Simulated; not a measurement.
**Mo3Ir: one candidate of a structure search**

The task: take a trial cell of Mo3Ir to zero force and stress.

Method: DFT PBE, scalar-relativistic, plane waves, PAW.

1 further run of the same task is left out (it didn't finish).

## Step 1: Starting point

The structure is tetragonal, space group I-4m2 (No. 119). The conventional cell has a = 4.240 Å, b = 4.240 Å, c = 7.279 Å, α = 90.00°, β = 90.00°, γ = 90.00°. Mo (site symmetry 2mm) is surrounded by 2 Ir at 2.16 Å and 1 Mo at 2.22 Å. Around Mo (site symmetry -4m2) lie 2 Mo at 2.22 Å. Ir (site symmetry -4m2) has 4 Mo at 2.16 Å as nearest neighbours.

Coordinates:

```
Mo Ir
1.0
    -2.12021    2.12021    3.63949
     2.12021   -2.12021    3.63949
     2.12021    2.12021   -3.63949
Mo Ir
3 1
Direct
  0.55494 0.05494 0.50000
  0.94506 0.44506 0.50000
  0.25000 0.75000 0.50000
  0.00000 0.00000 0.00000
```

The cell is invented: random cell by space group and Wyckoff sites (I-4m2, No. 119). Lengths come from tabulated atomic sizes and are only a guess.

## Step 2: Probe: one point on a coarse mesh

File input.yaml:

```yaml
crystal:
  lattice:
    - [-2.1202118, 2.1202118, 3.63948579]
    - [2.1202118, -2.1202118, 3.63948579]
    - [2.1202118, 2.1202118, -3.63948579]
  atoms:
    - { symbol: Mo, position: [0.5549371, 0.0549371, 0.5] }
    - { symbol: Mo, position: [0.9450629, 0.4450629, 0.5] }
    - { symbol: Mo, position: [0.25, 0.75, 0.5] }
    - { symbol: Ir, position: [0.0, 0.0, 0.0] }
basis:
  ecutwfc: 420
kpoints:
  mp_grid: { grid: [6, 6, 6] }
hamiltonian:
  xc: pbe
scf:
  occupations: { method: gaussian, width: 0.1 }
  lower_state_search: "off"
output:
  forces: true
  stress: true
  eigenvalues: true
```

Command:

```sh
> dft run input.yaml --threads 4 --pin off --max-ram 8192MiB --backend cpu --events-out ev --progress --plain --runs-dir out
```

The log of the run (excerpt; [...] marks lines left out):

```text
Warning: RAYON_NUM_THREADS=4 ignored (pool sized by the plan → 4); use --threads N
[...]
Pseudopotentials: kind: paw
Pseudopotential: Mo, paw, valence charge 14, recommended cutoff 420 eV (normal), Mo.paw
Pseudopotential: Ir, paw, valence charge 17, recommended cutoff 420 eV (normal), Ir.paw
Functional definition: PBE
[...]
Crystal: 4 atoms, lattice volume = 65.442 Å³
Basis set: ecut = 420 eV, 1269 PW (Γ), exchange–correlation on 64×64×64 points (8 copies of the dense FFT grid, shifted against one another)
Bands: 36, of which v1, the nominal top of the filled ones, is band 30 counted from 1 (29 counted from 0)
Symmetry: 8 space group operations
Space group: I-4m2 (ITA 119), of the structure as read, at distance tolerance 4.0e-5 Å
[...]
SCF converged after 7 iterations
Free energy (F): -26792.860465 eV
[...]
E sigma→0 (E₀):  -26792.845793 eV
Entropy (-TS):   -0.029344 eV (-7.336 meV/atom)
Fermi energy:    20.702183 eV
[...]
--- Forces (eV/Å), atoms counted from 1 ---
  atom   1  Mo    -0.00000000     0.00000000     6.99091554
  atom   2  Mo     0.00000000     0.00000000    -6.99091554
  atom   3  Mo    -0.00000000    -0.00000000    -0.00000000
  atom   4  Ir    -0.00000000    -0.00000000    -0.00000000
[...]
--- Stress (GPa, compression-positive) ---
       87.163439       0.000000       0.000000
        0.000000      87.163439      -0.000000
        0.000000      -0.000000      51.832147
  P = ⅓ Tr σ = 75.3863 GPa (753.863 kbar)
--- Band table (eV; the first three rows and the last of 30) ---
[...]
```

Run time: 1.1 s. Hardware: 4 threads of Intel Xeon Platinum 8488C (Sapphire Rapids), shared host; peak memory 0.42 GiB.

The probe gives pressure 75.4 GPa, largest force 6.99 eV/Å, gap on this mesh none (metal). A cheap, loose relaxation comes first.

(Continued in part 2 of 3.)
